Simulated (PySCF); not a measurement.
# C₂H₃F₂Ga: core binding energies at several levels of theory

Aim: compute the core binding energies of C₂H₃F₂Ga (`F/C=[CH]\[GaH][F]`) at several levels, and see how far they spread and what each costs.

Computed with PySCF 2.14.0, with density-fitted response routines of our own, on a single molecule in the gas phase. Atoms are numbered from 0 throughout.

## (1) The molecule as given

8 atoms, charge 0, multiplicity 1; geometry from: GFN2-xTB. The atoms were then displaced at random by about 0.01 Å, so the start is not that level's minimum.

Bonds of the start (Å): F0–C1 1.35, C1–C2 1.33, C2–Ga3 1.97, Ga3–F4 1.76, C1–H5 1.08, C2–H6 1.09, Ga3–H7 1.55.

## (2) Optimising the geometry at PBE0-D3(BJ)/def2-SVP

Job settings and geometry (Å):

```
{"job": {"xc": "PBE0", "basis": "def2-SVP", "d3": "d3bj", "grid": 1, "shake": 0.01, "kind": "geom"}, "charge": 0, "multiplicity": 1}
F      0.693910     1.443560     0.251510
C      1.296170     0.256910     0.016470
C      0.491740    -0.767650    -0.231360
Ga    -1.323800    -0.008590    -0.069300
F     -2.374380    -0.639560     1.200060
H      2.373590     0.362550     0.074090
H      0.943080    -1.745630    -0.397500
H     -2.045170     1.079290    -0.896450
```

Launch:

```console
OMP_NUM_THREADS=1 python probes_run.py task.json out
```

This one command runs all jobs of the session in turn.

The program printed:

```text
step   0  E = -2201.56479312  max force = 0.013379
step   1  E = -2201.56808067  max force = 0.005068
step   2  E = -2201.56914129  max force = 0.013632
step   3  E = -2201.56907998  max force = 0.014786
step   4  E = -2201.57038134  max force = 0.003268
step   5  E = -2201.57057505  max force = 0.001079
step   6  E = -2201.57096734  max force = 0.007018
step   7  E = -2201.57176126  max force = 0.010728
step   8  E = -2201.57264267  max force = 0.010662
step   9  E = -2201.57306022  max force = 0.002086
step  10  E = -2201.57316294  max force = 0.001640
step  11  E = -2201.57318103  max force = 0.000543
step  12  E = -2201.57318598  max force = 0.000162
optimisation converged
```

It took 53 s on 1 thread of Arm Neoverse V1, shared host; peak memory 0.42 GiB.

Relaxation path: (the energy doesn't fall at every step)

| step | energy from step 0 (eV) | largest force component (eV/Å) |
| --- | --- | --- |
| 0 | 0.0000 | 0.6880 |
| 1 | -0.0895 | 0.2606 |
| 2 | -0.1183 | 0.7010 |
| 3 | -0.1167 | 0.7603 |
| 4 | -0.1521 | 0.1680 |
| 5 | -0.1573 | 0.0555 |
| 6 | -0.1680 | 0.3609 |
| 7 | -0.1896 | 0.5517 |
| 8 | -0.2136 | 0.5483 |
| 9 | -0.2250 | 0.1073 |
| 10 | -0.2278 | 0.0843 |
| 11 | -0.2282 | 0.0279 |
| 12 | -0.2284 | 0.0083 |

Distances of close pairs at the start and the end, largest changes first:

| bond | before (Å) | after (Å) | change (Å) |
| --- | --- | --- | --- |
| C2–Ga3 | 1.974 | 1.934 | -0.040 |
| F0–C1 | 1.351 | 1.331 | -0.020 |
| C1–H5 | 1.084 | 1.097 | +0.012 |
| Ga3–H7 | 1.545 | 1.554 | +0.008 |
| C1–C2 | 1.326 | 1.332 | +0.006 |
| C2–H6 | 1.090 | 1.094 | +0.004 |
| Ga3–F4 | 1.764 | 1.761 | -0.003 |

The end geometry stands in the next job.

| at the end point | value |
| --- | --- |
| rotational constants (GHz, main isotopes) | 11.474, 1.628, 1.427 |
| dipole moment (D) | 2.54 |

## (3) Core holes by ΔSCF: SCAN, X2C

Job settings and geometry (Å):

```
{"job": {"kind": "xps"}, "charge": 0, "multiplicity": 1}
F      1.199303     1.633071    -0.413083
C      1.407879     0.344136    -0.153945
C      0.414834    -0.512850     0.077375
Ga    -1.452382    -0.008763     0.066032
F     -2.504428    -1.356812     0.487757
H      2.478909     0.108767    -0.158950
H      0.708681    -1.546417     0.282507
H     -2.197569     1.319703    -0.240124
```

Method: delta-SCF UKS SCAN, pcX-2 on the ionised atom, pcseg-1 elsewhere, spin-free X2C.

The program printed:

```text
ground state, core basis on atom 0 (F), 129 functions
  cycle   1  E = -2217.42141260  |g| = 8.14e-01
  cycle   2  E = -2216.82305738  |g| = 1.98e+00
  cycle   3  E = -2217.51743887  |g| = 3.38e-01
  cycle   4  E = -2217.53975814  |g| = 8.82e-02
  cycle   5  E = -2217.54064843  |g| = 3.74e-02
  cycle   6  E = -2217.54100488  |g| = 1.41e-02
  cycle   7  E = -2217.54104763  |g| = 5.65e-03
  cycle   8  E = -2217.54105306  |g| = 1.74e-03
  cycle   9  E = -2217.54105260  |g| = 2.71e-04
  E(ground) = -2217.79347946 Eh
hole in F 1s of atom 0
  cycle   1  E = -2191.14934233  |g| = 2.58e+00
  cycle   2  E = -2189.29603457  |g| = 2.81e+00
  cycle   3  E = -2191.08218231  |g| = 1.33e+00
  cycle   4  E = -2191.96717638  |g| = 4.47e-01
  cycle   5  E = -2192.03955170  |g| = 1.17e-01
  cycle   6  E = -2192.04290833  |g| = 8.68e-02
  cycle   7  E = -2192.04669146  |g| = 2.98e-02
  cycle   8  E = -2192.04702883  |g| = 6.87e-03
  cycle   9  E = -2192.04705116  |g| = 1.47e-03
  cycle  10  E = -2192.04705375  |g| = 6.93e-04
  cycle  11  E = -2192.04705672  |g| = 5.45e-04
  cycle  12  E = -2192.04705913  |g| = 3.43e-04
  E(ion) = -2192.30551747 Eh   <S^2> = 0.7577   hole on atom = 1.000   binding energy = 693.563 eV
ground state, core basis on atom 1 (C), 129 functions
  cycle   1  E = -2217.50001120  |g| = 9.97e-02
  cycle   2  E = -2217.49699267  |g| = 1.55e-01
  cycle   3  E = -2217.50090766  |g| = 2.59e-02
  cycle   4  E = -2217.50094853  |g| = 2.08e-02
  cycle   5  E = -2217.50107055  |g| = 1.64e-03
  cycle   6  E = -2217.50106857  |g| = 4.25e-04
  E(ground) = -2217.75130498 Eh
hole in C 1s of atom 1
  cycle   1  E = -2206.14277697  |g| = 1.50e+00
  cycle   2  E = -2197.68974398  |g| = 3.61e+00
  cycle   3  E = -2205.97085417  |g| = 1.38e+00
  cycle   4  E = -2206.65949103  |g| = 3.52e-01
  cycle   5  E = -2206.67993183  |g| = 3.18e-01
  cycle   6  E = -2206.70996874  |g| = 9.49e-02
  cycle   7  E = -2206.71324895  |g| = 4.39e-02
  cycle   8  E = -2206.71419317  |g| = 1.58e-02
  cycle   9  E = -2206.71439234  |g| = 7.97e-03
  cycle  10  E = -2206.71447113  |g| = 4.33e-03
  cycle  11  E = -2206.71453381  |g| = 2.42e-03
  cycle  12  E = -2206.71455184  |g| = 1.14e-03
  cycle  13  E = -2206.71455426  |g| = 4.71e-04
  E(ion) = -2206.96494299 Eh   <S^2> = 0.8311   hole on atom = 1.000   binding energy = 293.512 eV
ground state, core basis on atom 2 (C), 129 functions
  cycle   1  E = -2217.49822897  |g| = 5.95e-02
  cycle   2  E = -2217.49784564  |g| = 4.36e-02
  cycle   3  E = -2217.49778292  |g| = 4.58e-02
  cycle   4  E = -2217.49834793  |g| = 6.25e-03
  cycle   5  E = -2217.49835913  |g| = 1.19e-03
  cycle   6  E = -2217.49835296  |g| = 3.30e-04
  E(ground) = -2217.74906172 Eh
hole in C 1s of atom 2
  cycle   1  E = -2206.23722280  |g| = 1.51e+00
  cycle   2  E = -2205.24103299  |g| = 2.02e+00
  cycle   3  E = -2206.66592056  |g| = 6.24e-01
  cycle   4  E = -2206.77007391  |g| = 3.80e-01
  cycle   5  E = -2206.81483930  |g| = 1.12e-01
  cycle   6  E = -2206.81902074  |g| = 4.86e-02
  cycle   7  E = -2206.81998305  |g| = 1.51e-02
  cycle   8  E = -2206.82005372  |g| = 9.01e-03
  cycle   9  E = -2206.82010476  |g| = 2.47e-03
  cycle  10  E = -2206.82011874  |g| = 1.33e-03
  cycle  11  E = -2206.82012272  |g| = 4.59e-04
  E(ion) = -2207.07107928 Eh   <S^2> = 0.7893   hole on atom = 1.000   binding energy = 290.563 eV
ground state, core basis on atom 4 (F), 129 functions
  cycle   1  E = -2217.53663097  |g| = 1.27e-01
  cycle   2  E = -2217.53488969  |g| = 1.22e-01
  cycle   3  E = -2217.53613093  |g| = 8.05e-02
  cycle   4  E = -2217.53710526  |g| = 5.30e-03
  cycle   5  E = -2217.53711211  |g| = 2.06e-03
  cycle   6  E = -2217.53711157  |g| = 5.34e-04
  cycle   7  E = -2217.53711511  |g| = 1.69e-04
  E(ground) = -2217.79076793 Eh
hole in F 1s of atom 4
  cycle   1  E = -2191.24055346  |g| = 2.59e+00
  cycle   2  E = -2191.21422018  |g| = 2.13e+00
  cycle   3  E = -2192.10300933  |g| = 3.25e-01
  cycle   4  E = -2192.08192394  |g| = 3.22e-01
  cycle   5  E = -2192.14990154  |g| = 3.85e-02
  cycle   6  E = -2192.15048646  |g| = 2.71e-02
  cycle   7  E = -2192.15084564  |g| = 7.02e-03
  cycle   8  E = -2192.15087141  |g| = 2.72e-03
  cycle   9  E = -2192.15087379  |g| = 1.33e-03
  cycle  10  E = -2192.15087582  |g| = 1.94e-04
  E(ion) = -2192.41228869 Eh   <S^2> = 0.7570   hole on atom = 1.000   binding energy = 690.584 eV
```

It took 17 s on 1 thread of Arm Neoverse V1, shared host; peak memory 0.42 GiB.

Binding energies by hole, beside the orbital energy of the ground state; the difference holds orbital relaxation and, for a density functional, its self-interaction error:

| hole | stands for | environment | ΔSCF (eV) | −ε (eV) | ⟨S²⟩ |
| --- | --- | --- | --- | --- | --- |
| F1s on F0 | F0 | vinylic fluorine | 693.56 | 667.8 | 0.758 |
| C1s on C1 | C1 | alkene CH bonded to F | 293.51 | 276.7 | 0.831 |
| C1s on C2 | C2 | alkene CH | 290.56 | 274.1 | 0.789 |
| F1s on F4 | F4 | fluorine bonded to Ga | 690.58 | 665.1 | 0.757 |

## (4) X-ray photoelectron lines: B3LYP, X2C

The job, as its differences from that of step 3:

```diff
@@ -1,2 +1,2 @@
-{"job": {"kind": "xps"}, "charge": 0, "multiplicity": 1}
+{"job": {"kind": "xps", "xc": "B3LYP"}, "charge": 0, "multiplicity": 1}
 F      1.199303     1.633071    -0.413083
```

With the program's defaults for keys left out, this is: delta-SCF UKS B3LYP, pcX-2 on the ionised atom, pcseg-1 elsewhere, spin-free X2C.

The program printed:

```text
ground state, core basis on atom 0 (F), 129 functions
  cycle   1  E = -2217.64140807  |g| = 7.87e-01
  cycle   2  E = -2217.29483697  |g| = 1.62e+00
  cycle   3  E = -2217.74836968  |g| = 2.04e-01
  cycle   4  E = -2217.75562961  |g| = 6.83e-02
  cycle   5  E = -2217.75630875  |g| = 2.13e-02
  cycle   6  E = -2217.75642752  |g| = 7.42e-03
  cycle   7  E = -2217.75643618  |g| = 2.23e-03
  cycle   8  E = -2217.75643755  |g| = 6.58e-04
  cycle   9  E = -2217.75643837  |g| = 1.01e-04
  E(ground) = -2217.75978992 Eh
hole in F 1s of atom 0
  cycle   1  E = -2191.37593573  |g| = 2.60e+00
  cycle   2  E = -2191.03806755  |g| = 2.29e+00
  cycle   3  E = -2192.05032943  |g| = 6.72e-01
  cycle   4  E = -2192.14277699  |g| = 5.16e-01
  cycle   5  E = -2192.28018044  |g| = 2.53e-02
  cycle   6  E = -2192.28033930  |g| = 1.78e-02
  cycle   7  E = -2192.28044749  |g| = 6.31e-03
  cycle   8  E = -2192.28046137  |g| = 1.03e-03
  cycle   9  E = -2192.28046212  |g| = 4.20e-04
  E(ion) = -2192.28358167 Eh   <S^2> = 0.7548   hole on atom = 1.000   binding energy = 693.243 eV
ground state, core basis on atom 1 (C), 129 functions
  cycle   1  E = -2217.71000560  |g| = 7.56e-02
  cycle   2  E = -2217.70894397  |g| = 1.03e-01
  cycle   3  E = -2217.71065456  |g| = 1.07e-02
  cycle   4  E = -2217.71067085  |g| = 4.21e-03
  cycle   5  E = -2217.71067200  |g| = 6.08e-04
  cycle   6  E = -2217.71067427  |g| = 5.95e-05
  E(ground) = -2217.71393332 Eh
hole in C 1s of atom 1
  cycle   1  E = -2206.35721173  |g| = 1.51e+00
  cycle   2  E = -2201.92670123  |g| = 3.34e+00
  cycle   3  E = -2206.57028318  |g| = 9.84e-01
  cycle   4  E = -2206.84868448  |g| = 4.70e-01
  cycle   5  E = -2206.91732667  |g| = 9.22e-02
  cycle   6  E = -2206.92064616  |g| = 3.11e-02
  cycle   7  E = -2206.92092492  |g| = 1.86e-02
  cycle   8  E = -2206.92108196  |g| = 5.01e-03
  cycle   9  E = -2206.92110987  |g| = 2.98e-03
  cycle  10  E = -2206.92112584  |g| = 1.41e-03
  cycle  11  E = -2206.92113521  |g| = 5.49e-04
  cycle  12  E = -2206.92113778  |g| = 1.44e-04
  E(ion) = -2206.92430586 Eh   <S^2> = 0.7796   hole on atom = 1.000   binding energy = 293.601 eV
ground state, core basis on atom 2 (C), 129 functions
  cycle   1  E = -2217.70824667  |g| = 4.40e-02
  cycle   2  E = -2217.70807224  |g| = 3.19e-02
  cycle   3  E = -2217.70816357  |g| = 2.54e-02
  cycle   4  E = -2217.70832827  |g| = 3.29e-03
  cycle   5  E = -2217.70832614  |g| = 3.85e-04
  E(ground) = -2217.71159342 Eh
hole in C 1s of atom 2
  cycle   1  E = -2206.45135699  |g| = 1.52e+00
  cycle   2  E = -2205.66528183  |g| = 1.92e+00
  cycle   3  E = -2206.94155827  |g| = 4.63e-01
  cycle   4  E = -2206.99885810  |g| = 2.83e-01
  cycle   5  E = -2207.02481905  |g| = 6.48e-02
  cycle   6  E = -2207.02631431  |g| = 2.09e-02
  cycle   7  E = -2207.02651666  |g| = 5.63e-03
  cycle   8  E = -2207.02653320  |g| = 3.65e-03
  cycle   9  E = -2207.02654608  |g| = 1.16e-03
  cycle  10  E = -2207.02655030  |g| = 4.13e-04
  E(ion) = -2207.02983481 Eh   <S^2> = 0.7693   hole on atom = 1.000   binding energy = 290.665 eV
ground state, core basis on atom 4 (F), 129 functions
  cycle   1  E = -2217.75464118  |g| = 8.59e-02
  cycle   2  E = -2217.75417768  |g| = 6.68e-02
  cycle   3  E = -2217.75454176  |g| = 4.74e-02
  cycle   4  E = -2217.75488359  |g| = 4.61e-03
  cycle   5  E = -2217.75489226  |g| = 9.69e-04
  cycle   6  E = -2217.75489208  |g| = 3.24e-04
  E(ground) = -2217.75831887 Eh
hole in F 1s of atom 4
  cycle   1  E = -2191.46955930  |g| = 2.61e+00
  cycle   2  E = -2191.53802936  |g| = 2.10e+00
  cycle   3  E = -2192.36893391  |g| = 2.39e-01
  cycle   4  E = -2192.37295575  |g| = 1.52e-01
  cycle   5  E = -2192.38672321  |g| = 1.79e-02
  cycle   6  E = -2192.38683191  |g| = 1.17e-02
  cycle   7  E = -2192.38690034  |g| = 1.93e-03
  cycle   8  E = -2192.38690211  |g| = 1.04e-03
  cycle   9  E = -2192.38690306  |g| = 2.33e-04
  E(ion) = -2192.39036882 Eh   <S^2> = 0.7546   hole on atom = 1.000   binding energy = 690.297 eV
```

Run time: 24 s. Hardware: 1 thread of Arm Neoverse V1, shared host; peak memory 0.51 GiB.

The holes in one table. −ε is the ground-state orbital energy:

| hole | stands for | environment | ΔSCF (eV) | −ε (eV) | ⟨S²⟩ |
| --- | --- | --- | --- | --- | --- |
| F1s on F0 | F0 | vinylic fluorine | 693.24 | 673.2 | 0.755 |
| C1s on C1 | C1 | alkene CH bonded to F | 293.60 | 280.0 | 0.780 |
| C1s on C2 | C2 | alkene CH | 290.67 | 277.4 | 0.769 |
| F1s on F4 | F4 | fluorine bonded to Ga | 690.30 | 670.6 | 0.755 |

## (5) X-ray photoelectron lines: PBE0, X2C

The job, as its differences from that of step 4:

```diff
@@ -1,2 +1,2 @@
-{"job": {"kind": "xps", "xc": "B3LYP"}, "charge": 0, "multiplicity": 1}
+{"job": {"kind": "xps", "xc": "PBE0"}, "charge": 0, "multiplicity": 1}
 F      1.199303     1.633071    -0.413083
```

With the program's defaults for keys left out, this is: delta-SCF UKS PBE0, pcX-2 on the ionised atom, pcseg-1 elsewhere, spin-free X2C.

The program printed:

```text
ground state, core basis on atom 0 (F), 129 functions
  cycle   1  E = -2217.05137419  |g| = 7.38e-01
  cycle   2  E = -2216.83134843  |g| = 1.35e+00
  cycle   3  E = -2217.14942436  |g| = 1.46e-01
  cycle   4  E = -2217.15296150  |g| = 5.47e-02
  cycle   5  E = -2217.15342177  |g| = 1.45e-02
  cycle   6  E = -2217.15347015  |g| = 5.05e-03
  cycle   7  E = -2217.15347702  |g| = 1.46e-03
  cycle   8  E = -2217.15347608  |g| = 4.58e-04
  E(ground) = -2217.15670538 Eh
hole in F 1s of atom 0
  cycle   1  E = -2190.79056820  |g| = 2.60e+00
  cycle   2  E = -2190.65666687  |g| = 2.14e+00
  cycle   3  E = -2191.54172267  |g| = 5.65e-01
  cycle   4  E = -2191.59652304  |g| = 4.42e-01
  cycle   5  E = -2191.69786724  |g| = 2.16e-02
  cycle   6  E = -2191.69797583  |g| = 1.68e-02
  cycle   7  E = -2191.69807021  |g| = 4.11e-03
  cycle   8  E = -2191.69807690  |g| = 1.05e-03
  cycle   9  E = -2191.69807871  |g| = 3.23e-04
  E(ion) = -2191.70107804 Eh   <S^2> = 0.7555   hole on atom = 1.000   binding energy = 692.683 eV
ground state, core basis on atom 1 (C), 129 functions
  cycle   1  E = -2217.10664403  |g| = 9.37e-02
  cycle   2  E = -2217.10553290  |g| = 1.11e-01
  cycle   3  E = -2217.10748850  |g| = 1.60e-02
  cycle   4  E = -2217.10752388  |g| = 4.87e-03
  cycle   5  E = -2217.10753233  |g| = 5.04e-04
  cycle   6  E = -2217.10753186  |g| = 8.12e-05
  E(ground) = -2217.11064134 Eh
hole in C 1s of atom 1
  cycle   1  E = -2205.77488100  |g| = 1.51e+00
  cycle   2  E = -2203.55406404  |g| = 2.57e+00
  cycle   3  E = -2206.12530109  |g| = 7.28e-01
  cycle   4  E = -2206.27875495  |g| = 4.15e-01
  cycle   5  E = -2206.33543168  |g| = 7.51e-02
  cycle   6  E = -2206.33771825  |g| = 2.21e-02
  cycle   7  E = -2206.33791999  |g| = 1.29e-02
  cycle   8  E = -2206.33803478  |g| = 5.18e-03
  cycle   9  E = -2206.33808088  |g| = 3.71e-03
  cycle  10  E = -2206.33811818  |g| = 1.58e-03
  cycle  11  E = -2206.33813115  |g| = 6.76e-04
  cycle  12  E = -2206.33813321  |g| = 1.80e-04
  E(ion) = -2206.34116339 Eh   <S^2> = 0.7966   hole on atom = 1.000   binding energy = 293.052 eV
ground state, core basis on atom 2 (C), 129 functions
  cycle   1  E = -2217.10501530  |g| = 6.06e-02
  cycle   2  E = -2217.10482602  |g| = 3.46e-02
  cycle   3  E = -2217.10485478  |g| = 3.27e-02
  cycle   4  E = -2217.10512665  |g| = 2.58e-03
  cycle   5  E = -2217.10512918  |g| = 3.70e-04
  E(ground) = -2217.10829179 Eh
hole in C 1s of atom 2
  cycle   1  E = -2205.86747569  |g| = 1.52e+00
  cycle   2  E = -2205.25635972  |g| = 1.79e+00
  cycle   3  E = -2206.36847091  |g| = 4.31e-01
  cycle   4  E = -2206.42305938  |g| = 2.35e-01
  cycle   5  E = -2206.44133567  |g| = 5.24e-02
  cycle   6  E = -2206.44231908  |g| = 1.68e-02
  cycle   7  E = -2206.44247322  |g| = 4.55e-03
  cycle   8  E = -2206.44249998  |g| = 3.73e-03
  cycle   9  E = -2206.44251805  |g| = 1.58e-03
  cycle  10  E = -2206.44252550  |g| = 4.77e-04
  E(ion) = -2206.44570509 Eh   <S^2> = 0.7771   hole on atom = 1.000   binding energy = 290.144 eV
ground state, core basis on atom 4 (F), 129 functions
  cycle   1  E = -2217.15090755  |g| = 1.13e-01
  cycle   2  E = -2217.15050150  |g| = 6.41e-02
  cycle   3  E = -2217.15064682  |g| = 5.87e-02
  cycle   4  E = -2217.15121043  |g| = 5.29e-03
  cycle   5  E = -2217.15121642  |g| = 8.24e-04
  cycle   6  E = -2217.15121820  |g| = 3.00e-04
  E(ground) = -2217.15453645 Eh
hole in F 1s of atom 4
  cycle   1  E = -2190.88641432  |g| = 2.60e+00
  cycle   2  E = -2191.05378705  |g| = 1.99e+00
  cycle   3  E = -2191.79445133  |g| = 2.07e-01
  cycle   4  E = -2191.79970027  |g| = 1.10e-01
  cycle   5  E = -2191.80656509  |g| = 1.54e-02
  cycle   6  E = -2191.80664734  |g| = 9.21e-03
  cycle   7  E = -2191.80669255  |g| = 1.49e-03
  cycle   8  E = -2191.80669329  |g| = 9.18e-04
  cycle   9  E = -2191.80669369  |g| = 2.11e-04
  E(ion) = -2191.81006929 Eh   <S^2> = 0.7552   hole on atom = 1.000   binding energy = 689.658 eV
```

It took 24 s on 1 thread of Arm Neoverse V1, shared host; peak memory 0.5 GiB.

Binding energies by hole, beside the orbital energy of the ground state; the difference holds orbital relaxation and, for a density functional, its self-interaction error:

| hole | stands for | environment | ΔSCF (eV) | −ε (eV) | ⟨S²⟩ |
| --- | --- | --- | --- | --- | --- |
| F1s on F0 | F0 | vinylic fluorine | 692.68 | 675.6 | 0.755 |
| C1s on C1 | C1 | alkene CH bonded to F | 293.05 | 281.4 | 0.797 |
| C1s on C2 | C2 | alkene CH | 290.14 | 278.8 | 0.777 |
| F1s on F4 | F4 | fluorine bonded to Ga | 689.66 | 672.9 | 0.755 |

(Part 1 of 3 ends here.)
